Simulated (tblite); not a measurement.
# C₃H₉Cl₂P₃Si: conformers and averaged spectra

Programs: PySCF 2.14.0 with density-fitted response routines of our own, and tblite 0.8.0. All values are computed, except where a source is named. Atoms count from 0 throughout.

## 1. The starting structure

18 atoms, charge 0, multiplicity 1; geometry from: MMFF94s geometry.

Bonds of the start (Å): C4–C5 1.34, C4–H15 1.09, C5–C6 1.50, C5–H16 1.10, C6–Cl7 1.78, C6–Cl8 1.77, C6–H17 1.09, P0–H10 1.41, P0–H9 1.43, P0–Si1 2.20, P2–H11 1.40, P2–H12 1.41, P3–H13 1.42, P3–H14 1.42, Si1–C4 1.82, Si1–P2 2.19, Si1–P3 2.22.

## 2. GFN2-xTB relaxation, conformer 1

The job: settings as JSON, then the geometry in Å.

```
{"job": {"xc": "GFN2-xTB", "basis": "xTB", "kind": "relax"}, "charge": 0, "multiplicity": 1}
P     -1.178400    -0.904400     1.694300
Si    -0.937300     0.057400    -0.272200
P     -1.221800    -1.385100    -1.902000
P     -2.562900     1.567900    -0.430200
C      0.644000     0.932100    -0.467800
C      1.922400     0.647000    -0.180200
C      2.618500    -0.532300     0.444000
Cl     2.531800    -0.432900     2.217700
Cl     2.069300    -2.100800    -0.160100
H     -2.583700    -1.133500     1.621800
H     -1.293500     0.272100     2.471700
H     -0.025500    -2.100400    -1.736400
H     -0.756600    -0.564500    -2.945600
H     -3.623900     0.703900    -0.062700
H     -2.412400     2.132400     0.868100
H      0.475000     1.903500    -0.931600
H      2.647000     1.432600    -0.432700
H      3.679200    -0.488700     0.192200
```

Command:

```
$ OMP_NUM_THREADS=1 python ens_run.py task.json out
```

One launch serves the whole session.

**Question.** How long does this first job take on 1 thread of Arm Neoverse V2, shared host?

About 3 s.
